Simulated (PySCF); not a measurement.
**CH₈Ge₂S: core binding energies at several levels of theory**

How much do the core binding energies of CH₈Ge₂S (`[CH3][GeH2][S][GeH3]`) depend on the level of theory, and what does each level cost?

Programs: PySCF 2.14.0, with density-fitted response routines of our own. Each step states its level of theory. These are calculated values for one molecule in the gas phase, unless marked as measured. Atoms count from 0, in the outputs and in this text.

## Step 1: Starting geometry

12 atoms, charge 0, multiplicity 1; geometry from: GFN2-xTB. The atoms were then displaced at random by about 0.01 Å, so the start is not that level's minimum.

Bonds of the start (Å): C0–Ge1 1.94, Ge1–S2 2.21, S2–Ge3 2.22, C0–H4 1.10, C0–H5 1.10, C0–H6 1.10, Ge1–H7 1.52, Ge1–H8 1.51, Ge3–H9 1.50, Ge3–H10 1.46, Ge3–H11 1.52.

## Step 2: Relaxing the molecule at PBE0-D3(BJ)/def2-SVP

Job settings and geometry (Å):

```
{"job": {"xc": "PBE0", "basis": "def2-SVP", "d3": "d3bj", "grid": 1, "shake": 0.01, "kind": "geom"}, "charge": 0, "multiplicity": 1}
C     -1.805000     0.208950    -0.037860
Ge    -0.591040    -1.258770     0.324890
S      1.237340    -0.569090     1.358240
Ge     2.063140     0.825200    -0.153900
H     -1.371720     0.948620    -0.728610
H     -2.740710    -0.135490    -0.501690
H     -2.075780     0.744470     0.881940
H     -0.177090    -1.954610    -0.959780
H     -1.172140    -2.281720     1.276350
H      1.844300     0.276770    -1.531770
H      3.478290     1.005230     0.142490
H      1.350100     2.162150    -0.079350
```

The run is started by

```bash
$ OMP_NUM_THREADS=1 python probes_run.py task.json out
```

One launch serves the whole session: the jobs run in the order shown.

Standard output:

```text
step   0  E = -4593.76970648  max force = 0.030443
step   1  E = -4593.77331702  max force = 0.009859
step   2  E = -4593.77390538  max force = 0.001861
step   3  E = -4593.77391727  max force = 0.000163
optimisation converged
```

It took 42 s on 1 thread of Arm Neoverse V1, shared host; peak memory 0.52 GiB.

Along the way:

| step | energy from step 0 (eV) | largest force component (eV/Å) |
| --- | --- | --- |
| 0 | 0.0000 | 1.5654 |
| 1 | -0.0982 | 0.5070 |
| 2 | -0.1143 | 0.0957 |
| 3 | -0.1146 | 0.0084 |

Close pairs (by a distance rule), those that changed most:

| bond | before (Å) | after (Å) | change (Å) |
| --- | --- | --- | --- |
| Ge3–H10 | 1.457 | 1.535 | +0.078 |
| Ge3–H9 | 1.499 | 1.541 | +0.042 |
| Ge1–S2 | 2.211 | 2.240 | +0.030 |
| Ge1–H8 | 1.513 | 1.539 | +0.026 |
| Ge1–H7 | 1.519 | 1.542 | +0.024 |
| Ge3–H11 | 1.517 | 1.540 | +0.023 |
| C0–Ge1 | 1.939 | 1.949 | +0.010 |
| S2–Ge3 | 2.216 | 2.225 | +0.009 |

The next job starts from the end point, and lists it.

| at the end point | value |
| --- | --- |
| point group (found at 0.08 Å tolerance) | C1 |
| rotational constants (GHz, main isotopes) | 3.985, 0.958, 0.843 |
| dipole moment (D) | 1.97 |

## Step 3: Core holes by ΔSCF: SCAN, X2C

Job settings and geometry (Å):

```
{"job": {"kind": "xps"}, "charge": 0, "multiplicity": 1}
C     -1.813747     0.317058     0.004462
Ge    -0.590281    -1.169643     0.306204
S      1.279027    -0.474576     1.326980
Ge     2.010990     0.965062    -0.204193
H     -1.369404     1.050158    -0.684097
H     -2.752569    -0.051256    -0.435881
H     -2.036146     0.817536     0.957268
H     -0.209117    -1.842380    -1.028331
H     -1.189370    -2.205250     1.273934
H      1.815623     0.368193    -1.611131
H      3.501510     1.184361     0.091208
H      1.254645     2.303677    -0.109810
```

Method: delta-SCF UKS SCAN, pcX-2 on the ionised atom, pcseg-1 elsewhere, spin-free X2C.

Standard output:

```text
ground state, core basis on atom 0 (C), 157 functions
  cycle   1  E = -4629.98608408  |g| = 4.74e-01
  cycle   2  E = -4629.90599607  |g| = 6.86e-01
  cycle   3  E = -4630.04553926  |g| = 6.99e-02
  cycle   4  E = -4630.04688748  |g| = 4.20e-02
  cycle   5  E = -4630.04745185  |g| = 8.94e-03
  cycle   6  E = -4630.04747043  |g| = 2.63e-03
  cycle   7  E = -4630.04746922  |g| = 7.19e-04
  cycle   8  E = -4630.04747128  |g| = 1.80e-04
  E(ground) = -4630.32469505 Eh
hole in C 1s of atom 0
  cycle   1  E = -4618.79630796  |g| = 1.51e+00
  cycle   2  E = -4617.92012996  |g| = 1.89e+00
  cycle   3  E = -4619.26927541  |g| = 4.24e-01
  cycle   4  E = -4619.28590401  |g| = 3.51e-01
  cycle   5  E = -4619.37289532  |g| = 6.10e-02
  cycle   6  E = -4619.37488094  |g| = 1.34e-02
  cycle   7  E = -4619.37497986  |g| = 6.63e-03
  cycle   8  E = -4619.37501210  |g| = 2.04e-03
  cycle   9  E = -4619.37501516  |g| = 8.92e-04
  cycle  10  E = -4619.37501768  |g| = 3.23e-04
  E(ion) = -4619.65180686 Eh   <S^2> = 0.7684   hole on atom = 1.000   binding energy = 290.424 eV
ground state, core basis on atom 2 (S), 168 functions
  cycle   1  E = -4630.19212483  |g| = 4.05e-01
  cycle   2  E = -4630.19163913  |g| = 5.25e-02
  cycle   3  E = -4630.18972070  |g| = 9.41e-02
  cycle   4  E = -4630.19255701  |g| = 4.76e-03
  cycle   5  E = -4630.19256061  |g| = 1.38e-03
  cycle   6  E = -4630.19255778  |g| = 1.74e-04
  E(ground) = -4630.45598214 Eh
hole in S 1s of atom 2
  cycle   1  E = -4537.96616480  |g| = 5.08e+00
  cycle   2  E = -4538.15009949  |g| = 2.22e+00
  cycle   3  E = -4538.37767730  |g| = 1.16e+00
  cycle   4  E = -4539.12190784  |g| = 3.77e-01
  cycle   5  E = -4539.19944413  |g| = 1.16e-01
  cycle   6  E = -4539.20549055  |g| = 4.20e-02
  cycle   7  E = -4539.20630102  |g| = 1.07e-02
  cycle   8  E = -4539.20633569  |g| = 7.43e-03
  cycle   9  E = -4539.20637103  |g| = 5.10e-04
  cycle  10  E = -4539.20637153  |g| = 2.07e-04
  E(ion) = -4539.46172755 Eh   <S^2> = 0.7513   hole on atom = 1.000   binding energy = 2476.080 eV
hole in S 2p of atom 2
  cycle   1  E = -4623.52586461  |g| = 1.53e+00
  cycle   2  E = -4623.31790970  |g| = 1.35e+00
  cycle   3  E = -4623.91483082  |g| = 3.35e-01
  cycle   4  E = -4623.97823830  |g| = 1.30e-01
  cycle   5  E = -4623.98731457  |g| = 5.42e-02
  cycle   6  E = -4623.98891868  |g| = 1.37e-02
  cycle   7  E = -4623.98903089  |g| = 3.12e-03
  cycle   8  E = -4623.98903714  |g| = 1.33e-03
  cycle   9  E = -4623.98903815  |g| = 3.81e-04
  E(ion) = -4624.26009241 Eh   <S^2> = 0.7534   hole on atom = 1.001   binding energy = 168.599 eV
  2p3/2 = 168.329 eV   2p1/2 = 169.568 eV
```

Wall time 21 s (1 thread of Arm Neoverse V1, shared host); peak memory 0.5 GiB.

The holes in one table. −ε is the ground-state orbital energy:

| hole | stands for | environment | ΔSCF (eV; 2p as the shell's mean) | −ε (eV) | ⟨S²⟩ |
| --- | --- | --- | --- | --- | --- |
| C1s on C0 | C0 | methyl carbon bonded to Ge | 290.42 | 273.8 | 0.768 |
| S1s on S2 | S2 | sulfur bonded to 2 Ge | 2476.08 | 2414.6 | 0.751 |
| S2p on S2 | S2 | sulfur bonded to 2 Ge | 168.74 | 157.7 | 0.753 |

With the spin-orbit splitting: S2 2p3/2 168.33, 2p1/2 169.57 eV. The table gives each 2p level as the mean over the whole 2p shell (two parts 2p3/2, one part 2p1/2), which differs a little from the single hole in the log.

## Step 4: Core-electron binding energies: B3LYP, X2C

Settings changed since step 3:

```diff
@@ -1,2 +1,2 @@
-{"job": {"kind": "xps"}, "charge": 0, "multiplicity": 1}
+{"job": {"kind": "xps", "xc": "B3LYP"}, "charge": 0, "multiplicity": 1}
 C     -1.813747     0.317058     0.004462
```

With the program's defaults for keys left out, this is: delta-SCF UKS B3LYP, pcX-2 on the ionised atom, pcseg-1 elsewhere, spin-free X2C.

Standard output:

```text
ground state, core basis on atom 0 (C), 157 functions
  cycle   1  E = -4630.18855451  |g| = 4.23e-01
  cycle   2  E = -4630.15014398  |g| = 5.44e-01
  cycle   3  E = -4630.23955880  |g| = 3.34e-02
  cycle   4  E = -4630.23985332  |g| = 2.02e-02
  cycle   5  E = -4630.23998970  |g| = 5.00e-03
  cycle   6  E = -4630.23999875  |g| = 9.11e-04
  cycle   7  E = -4630.23999642  |g| = 1.86e-04
  E(ground) = -4630.24702753 Eh
hole in C 1s of atom 0
  cycle   1  E = -4618.99285979  |g| = 1.51e+00
  cycle   2  E = -4618.38181598  |g| = 1.78e+00
  cycle   3  E = -4619.51774766  |g| = 2.99e-01
  cycle   4  E = -4619.54271821  |g| = 1.73e-01
  cycle   5  E = -4619.56393420  |g| = 3.13e-02
  cycle   6  E = -4619.56456432  |g| = 4.39e-03
  cycle   7  E = -4619.56457791  |g| = 1.77e-03
  cycle   8  E = -4619.56458235  |g| = 7.27e-04
  cycle   9  E = -4619.56458350  |g| = 3.34e-04
  E(ion) = -4619.57169102 Eh   <S^2> = 0.7606   hole on atom = 1.000   binding energy = 290.491 eV
ground state, core basis on atom 2 (S), 168 functions
  cycle   1  E = -4630.37286040  |g| = 2.22e-01
  cycle   2  E = -4630.37293770  |g| = 3.60e-02
  cycle   3  E = -4630.37293316  |g| = 2.60e-02
  cycle   4  E = -4630.37306906  |g| = 6.68e-03
  cycle   5  E = -4630.37308060  |g| = 1.44e-03
  cycle   6  E = -4630.37308089  |g| = 6.71e-05
  E(ground) = -4630.38025572 Eh
hole in S 1s of atom 2
  cycle   1  E = -4538.23050860  |g| = 5.14e+00
  cycle   2  E = -4538.53527441  |g| = 2.20e+00
  cycle   3  E = -4538.99641539  |g| = 9.21e-01
  cycle   4  E = -4539.40383437  |g| = 3.02e-01
  cycle   5  E = -4539.45674413  |g| = 6.78e-02
  cycle   6  E = -4539.45882822  |g| = 2.72e-02
  cycle   7  E = -4539.45922558  |g| = 5.07e-03
  cycle   8  E = -4539.45923794  |g| = 6.32e-04
  cycle   9  E = -4539.45923742  |g| = 1.93e-04
  E(ion) = -4539.46636802 Eh   <S^2> = 0.7516   hole on atom = 1.000   binding energy = 2473.893 eV
hole in S 2p of atom 2
  cycle   1  E = -4623.73642840  |g| = 1.53e+00
  cycle   2  E = -4623.64128150  |g| = 1.28e+00
  cycle   3  E = -4624.15734877  |g| = 2.17e-01
  cycle   4  E = -4624.18284406  |g| = 9.86e-02
  cycle   5  E = -4624.18820932  |g| = 3.21e-02
  cycle   6  E = -4624.18878609  |g| = 1.63e-03
  cycle   7  E = -4624.18879058  |g| = 9.71e-04
  cycle   8  E = -4624.18878936  |g| = 1.60e-04
  E(ion) = -4624.19590080 Eh   <S^2> = 0.7520   hole on atom = 1.001   binding energy = 168.285 eV
  2p3/2 = 167.977 eV   2p1/2 = 169.204 eV
```

It took 35 s on 1 thread of Arm Neoverse V1, shared host; peak memory 0.77 GiB.

The holes in one table. −ε is the ground-state orbital energy:

| hole | stands for | environment | ΔSCF (eV; 2p as the shell's mean) | −ε (eV) | ⟨S²⟩ |
| --- | --- | --- | --- | --- | --- |
| C1s on C0 | C0 | methyl carbon bonded to Ge | 290.49 | 277.1 | 0.761 |
| S1s on S2 | S2 | sulfur bonded to 2 Ge | 2473.89 | 2424.7 | 0.752 |
| S2p on S2 | S2 | sulfur bonded to 2 Ge | 168.39 | 159.9 | 0.752 |

With the spin-orbit splitting: S2 2p3/2 167.98, 2p1/2 169.20 eV. The table gives each 2p level as the mean over the whole 2p shell (two parts 2p3/2, one part 2p1/2), which differs a little from the single hole in the log.

## Step 5: Core-electron binding energies: PBE0, X2C

Settings changed since step 4:

```diff
@@ -1,2 +1,2 @@
-{"job": {"kind": "xps", "xc": "B3LYP"}, "charge": 0, "multiplicity": 1}
+{"job": {"kind": "xps", "xc": "PBE0"}, "charge": 0, "multiplicity": 1}
 C     -1.813747     0.317058     0.004462
```

Method: delta-SCF UKS PBE0, pcX-2 on the ionised atom, pcseg-1 elsewhere, spin-free X2C.

Standard output:

```text
ground state, core basis on atom 0 (C), 157 functions
  cycle   1  E = -4629.35153092  |g| = 3.74e-01
  cycle   2  E = -4629.33270049  |g| = 4.42e-01
  cycle   3  E = -4629.39258492  |g| = 2.61e-02
  cycle   4  E = -4629.39275939  |g| = 1.65e-02
  cycle   5  E = -4629.39284847  |g| = 3.63e-03
  cycle   6  E = -4629.39285165  |g| = 6.40e-04
  cycle   7  E = -4629.39285007  |g| = 1.45e-04
  E(ground) = -4629.39834423 Eh
hole in C 1s of atom 0
  cycle   1  E = -4618.16589928  |g| = 1.51e+00
  cycle   2  E = -4617.72746755  |g| = 1.64e+00
  cycle   3  E = -4618.69883970  |g| = 2.75e-01
  cycle   4  E = -4618.72473316  |g| = 1.30e-01
  cycle   5  E = -4618.73662272  |g| = 2.62e-02
  cycle   6  E = -4618.73707170  |g| = 3.62e-03
  cycle   7  E = -4618.73708266  |g| = 1.61e-03
  cycle   8  E = -4618.73708654  |g| = 6.76e-04
  cycle   9  E = -4618.73708717  |g| = 2.72e-04
  E(ion) = -4618.74265527 Eh   <S^2> = 0.7639   hole on atom = 1.000   binding energy = 289.956 eV
ground state, core basis on atom 2 (S), 168 functions
  cycle   1  E = -4629.52676403  |g| = 2.77e-01
  cycle   2  E = -4629.52682789  |g| = 3.08e-02
  cycle   3  E = -4629.52679833  |g| = 2.61e-02
  cycle   4  E = -4629.52695691  |g| = 4.85e-03
  cycle   5  E = -4629.52696472  |g| = 1.08e-03
  cycle   6  E = -4629.52696318  |g| = 7.99e-05
  E(ground) = -4629.53270007 Eh
hole in S 1s of atom 2
  cycle   1  E = -4537.40484971  |g| = 5.14e+00
  cycle   2  E = -4537.83343505  |g| = 2.07e+00
  cycle   3  E = -4538.29902378  |g| = 7.88e-01
  cycle   4  E = -4538.59537150  |g| = 2.52e-01
  cycle   5  E = -4538.63272118  |g| = 5.11e-02
  cycle   6  E = -4538.63392316  |g| = 1.90e-02
  cycle   7  E = -4538.63411597  |g| = 3.32e-03
  cycle   8  E = -4538.63412200  |g| = 5.11e-04
  cycle   9  E = -4538.63412218  |g| = 1.51e-04
  E(ion) = -4538.63982283 Eh   <S^2> = 0.7517   hole on atom = 1.000   binding energy = 2473.321 eV
hole in S 2p of atom 2
  cycle   1  E = -4622.89506778  |g| = 1.52e+00
  cycle   2  E = -4622.88025347  |g| = 1.18e+00
  cycle   3  E = -4623.32350217  |g| = 1.89e-01
  cycle   4  E = -4623.34344016  |g| = 8.21e-02
  cycle   5  E = -4623.34721797  |g| = 2.49e-02
  cycle   6  E = -4623.34756305  |g| = 1.34e-03
  cycle   7  E = -4623.34756272  |g| = 7.86e-04
  cycle   8  E = -4623.34756276  |g| = 1.48e-04
  E(ion) = -4623.35324557 Eh   <S^2> = 0.7523   hole on atom = 1.001   binding energy = 168.152 eV
  2p3/2 = 167.842 eV   2p1/2 = 169.065 eV
```

It took 34 s on 1 thread of Arm Neoverse V1, shared host; peak memory 0.73 GiB.

Binding energies by hole, beside the orbital energy of the ground state; the difference holds orbital relaxation and, for a density functional, its self-interaction error:

| hole | stands for | environment | ΔSCF (eV; 2p as the shell's mean) | −ε (eV) | ⟨S²⟩ |
| --- | --- | --- | --- | --- | --- |
| C1s on C0 | C0 | methyl carbon bonded to Ge | 289.96 | 278.5 | 0.764 |
| S1s on S2 | S2 | sulfur bonded to 2 Ge | 2473.32 | 2429.5 | 0.752 |
| S2p on S2 | S2 | sulfur bonded to 2 Ge | 168.25 | 161.1 | 0.752 |

With the spin-orbit splitting: S2 2p3/2 167.84, 2p1/2 169.06 eV. The table gives each 2p level as the mean over the whole 2p shell (two parts 2p3/2, one part 2p1/2), which differs a little from the single hole in the log.

## Step 6: Core holes by ΔSCF: PBE, X2C

Settings changed since step 5:

```diff
@@ -1,2 +1,2 @@
-{"job": {"kind": "xps", "xc": "PBE0"}, "charge": 0, "multiplicity": 1}
+{"job": {"kind": "xps", "xc": "PBE"}, "charge": 0, "multiplicity": 1}
 C     -1.813747     0.317058     0.004462
```

Level: delta-SCF UKS PBE, pcX-2 on the ionised atom, pcseg-1 elsewhere, spin-free X2C.

Standard output:

```text
ground state, core basis on atom 0 (C), 157 functions
  cycle   1  E = -4629.18817806  |g| = 5.04e-01
  cycle   2  E = -4629.06122833  |g| = 8.02e-01
  cycle   3  E = -4629.25682024  |g| = 6.78e-02
  cycle   4  E = -4629.25818111  |g| = 3.80e-02
  cycle   5  E = -4629.25867705  |g| = 9.89e-03
  cycle   6  E = -4629.25870298  |g| = 2.43e-03
  cycle   7  E = -4629.25870698  |g| = 4.41e-04
  E(ground) = -4629.26637483 Eh
hole in C 1s of atom 0
  cycle   1  E = -4618.04405965  |g| = 1.52e+00
  cycle   2  E = -4616.49878199  |g| = 2.24e+00
  cycle   3  E = -4618.45889201  |g| = 4.78e-01
  cycle   4  E = -4618.43583004  |g| = 4.89e-01
  cycle   5  E = -4618.61286293  |g| = 8.33e-02
  cycle   6  E = -4618.61657182  |g| = 1.99e-02
  cycle   7  E = -4618.61682656  |g| = 7.01e-03
  cycle   8  E = -4618.61685992  |g| = 1.21e-03
  cycle   9  E = -4618.61686470  |g| = 5.22e-04
  cycle  10  E = -4618.61686430  |g| = 2.40e-04
  E(ion) = -4618.62463739 Eh   <S^2> = 0.7613   hole on atom = 1.000   binding energy = 289.576 eV
ground state, core basis on atom 2 (S), 168 functions
  cycle   1  E = -4629.39343225  |g| = 3.53e-01
  cycle   2  E = -4629.39341657  |g| = 4.62e-02
  cycle   3  E = -4629.39310427  |g| = 4.95e-02
  cycle   4  E = -4629.39366019  |g| = 1.27e-02
  cycle   5  E = -4629.39370523  |g| = 3.96e-03
  cycle   6  E = -4629.39371299  |g| = 3.24e-04
  E(ground) = -4629.40167200 Eh
hole in S 1s of atom 2
  cycle   1  E = -4537.31249968  |g| = 5.18e+00
  cycle   2  E = -4537.18369317  |g| = 2.51e+00
  cycle   3  E = -4537.25046197  |g| = 1.43e+00
  cycle   4  E = -4538.42057463  |g| = 4.41e-01
  cycle   5  E = -4538.53260818  |g| = 1.74e-01
  cycle   6  E = -4538.54698463  |g| = 6.92e-02
  cycle   7  E = -4538.54959516  |g| = 1.86e-02
  cycle   8  E = -4538.54979061  |g| = 1.86e-03
  cycle   9  E = -4538.54979205  |g| = 6.55e-04
  cycle  10  E = -4538.54979118  |g| = 1.20e-04
  E(ion) = -4538.55770171 Eh   <S^2> = 0.7513   hole on atom = 1.000   binding energy = 2471.990 eV
hole in S 2p of atom 2
  cycle   1  E = -4622.77413011  |g| = 1.54e+00
  cycle   2  E = -4622.35535395  |g| = 1.53e+00
  cycle   3  E = -4623.13258404  |g| = 3.67e-01
  cycle   4  E = -4623.20848059  |g| = 1.78e-01
  cycle   5  E = -4623.22536885  |g| = 7.65e-02
  cycle   6  E = -4623.22878364  |g| = 4.14e-03
  cycle   7  E = -4623.22878591  |g| = 3.07e-03
  cycle   8  E = -4623.22879610  |g| = 4.02e-04
  E(ion) = -4623.23667589 Eh   <S^2> = 0.7514   hole on atom = 1.001   binding energy = 167.758 eV
  2p3/2 = 167.470 eV   2p1/2 = 168.706 eV
```

Run time: 13 s. Hardware: 1 thread of Arm Neoverse V1, shared host; peak memory 0.51 GiB.

The holes in one table. −ε is the ground-state orbital energy:

| hole | stands for | environment | ΔSCF (eV; 2p as the shell's mean) | −ε (eV) | ⟨S²⟩ |
| --- | --- | --- | --- | --- | --- |
| C1s on C0 | C0 | methyl carbon bonded to Ge | 289.58 | 269.3 | 0.761 |
| S1s on S2 | S2 | sulfur bonded to 2 Ge | 2471.99 | 2402.6 | 0.751 |
| S2p on S2 | S2 | sulfur bonded to 2 Ge | 167.88 | 154.4 | 0.751 |

With the spin-orbit splitting: S2 2p3/2 167.47, 2p1/2 168.71 eV. The table gives each 2p level as the mean over the whole 2p shell (two parts 2p3/2, one part 2p1/2), which differs a little from the single hole in the log.

## Step 7: X-ray photoelectron lines: HF, X2C

Settings changed since step 6:

```diff
@@ -1,2 +1,2 @@
-{"job": {"kind": "xps", "xc": "PBE"}, "charge": 0, "multiplicity": 1}
+{"job": {"kind": "xps", "xc": "HF"}, "charge": 0, "multiplicity": 1}
 C     -1.813747     0.317058     0.004462
```

With the program's defaults for keys left out, this is: delta-SCF UKS HF, pcX-2 on the ionised atom, pcseg-1 elsewhere, spin-free X2C.

Standard output:

```text
ground state, core basis on atom 0 (C), 157 functions
  cycle   1  E = -4625.65064583  |g| = 3.50e-01
  cycle   2  E = -4625.69722970  |g| = 1.33e-01
  cycle   3  E = -4625.70354579  |g| = 3.88e-02
  cycle   4  E = -4625.70427181  |g| = 6.27e-03
  cycle   5  E = -4625.70429434  |g| = 2.21e-03
  cycle   6  E = -4625.70429777  |g| = 6.72e-04
  cycle   7  E = -4625.70429821  |g| = 1.85e-04
  E(ground) = -4625.70429821 Eh
hole in C 1s of atom 0
  cycle   1  E = -4614.46668689  |g| = 1.49e+00
  cycle   2  E = -4614.81935746  |g| = 7.94e-01
  cycle   3  E = -4615.03070860  |g| = 1.02e-01
  cycle   4  E = -4615.03536680  |g| = 2.13e-02
  cycle   5  E = -4615.03597617  |g| = 1.36e-02
  cycle   6  E = -4615.03634339  |g| = 6.79e-03
  cycle   7  E = -4615.03645820  |g| = 2.03e-03
  cycle   8  E = -4615.03646758  |g| = 5.15e-04
  cycle   9  E = -4615.03646807  |g| = 1.77e-04
  E(ion) = -4615.03646807 Eh   <S^2> = 0.7873   hole on atom = 1.000   binding energy = 290.286 eV
ground state, core basis on atom 2 (S), 168 functions
  cycle   1  E = -4625.83805335  |g| = 9.85e-02
  cycle   2  E = -4625.83827555  |g| = 9.26e-03
  cycle   3  E = -4625.83828951  |g| = 3.09e-03
  cycle   4  E = -4625.83829213  |g| = 7.98e-04
  cycle   5  E = -4625.83829251  |g| = 2.54e-04
  E(ground) = -4625.83829251 Eh
hole in S 1s of atom 2
  cycle   1  E = -4533.61264611  |g| = 5.05e+00
  cycle   2  E = -4534.64761718  |g| = 1.17e+00
  cycle   3  E = -4534.80988606  |g| = 1.43e-01
  cycle   4  E = -4534.81614056  |g| = 2.57e-02
  cycle   5  E = -4534.81642714  |g| = 4.49e-03
  cycle   6  E = -4534.81644894  |g| = 2.09e-03
  cycle   7  E = -4534.81645495  |g| = 9.72e-04
  cycle   8  E = -4534.81645722  |g| = 3.15e-04
  E(ion) = -4534.81645722 Eh   <S^2> = 0.7539   hole on atom = 1.000   binding energy = 2476.830 eV
hole in S 2p of atom 2
  cycle   1  E = -4619.21929470  |g| = 1.50e+00
  cycle   2  E = -4619.58796455  |g| = 5.82e-01
  cycle   3  E = -4619.66337685  |g| = 3.07e-02
  cycle   4  E = -4619.66397666  |g| = 1.12e-02
  cycle   5  E = -4619.66407275  |g| = 4.28e-03
  cycle   6  E = -4619.66409653  |g| = 1.72e-03
  cycle   7  E = -4619.66410100  |g| = 5.55e-04
  cycle   8  E = -4619.66410166  |g| = 2.29e-04
  E(ion) = -4619.66410166 Eh   <S^2> = 0.7581   hole on atom = 1.001   binding energy = 168.008 eV
  2p3/2 = 167.630 eV   2p1/2 = 168.814 eV
```

It took 23 s on 1 thread of Arm Neoverse V1, shared host; peak memory 0.68 GiB.

Binding energies by hole, beside the orbital energy of the ground state; the difference holds orbital relaxation and, for a density functional, its self-interaction error:

| hole | stands for | environment | ΔSCF (eV; 2p as the shell's mean) | −ε (eV) | ⟨S²⟩ |
| --- | --- | --- | --- | --- | --- |
| C1s on C0 | C0 | methyl carbon bonded to Ge | 290.29 | 305.8 | 0.787 |
| S1s on S2 | S2 | sulfur bonded to 2 Ge | 2476.83 | 2509.6 | 0.754 |
| S2p on S2 | S2 | sulfur bonded to 2 Ge | 168.02 | 180.1 | 0.758 |

With the spin-orbit splitting: S2 2p3/2 167.63, 2p1/2 168.81 eV. The table gives each 2p level as the mean over the whole 2p shell (two parts 2p3/2, one part 2p1/2), which differs a little from the single hole in the log.

[end of part 1 of 2]
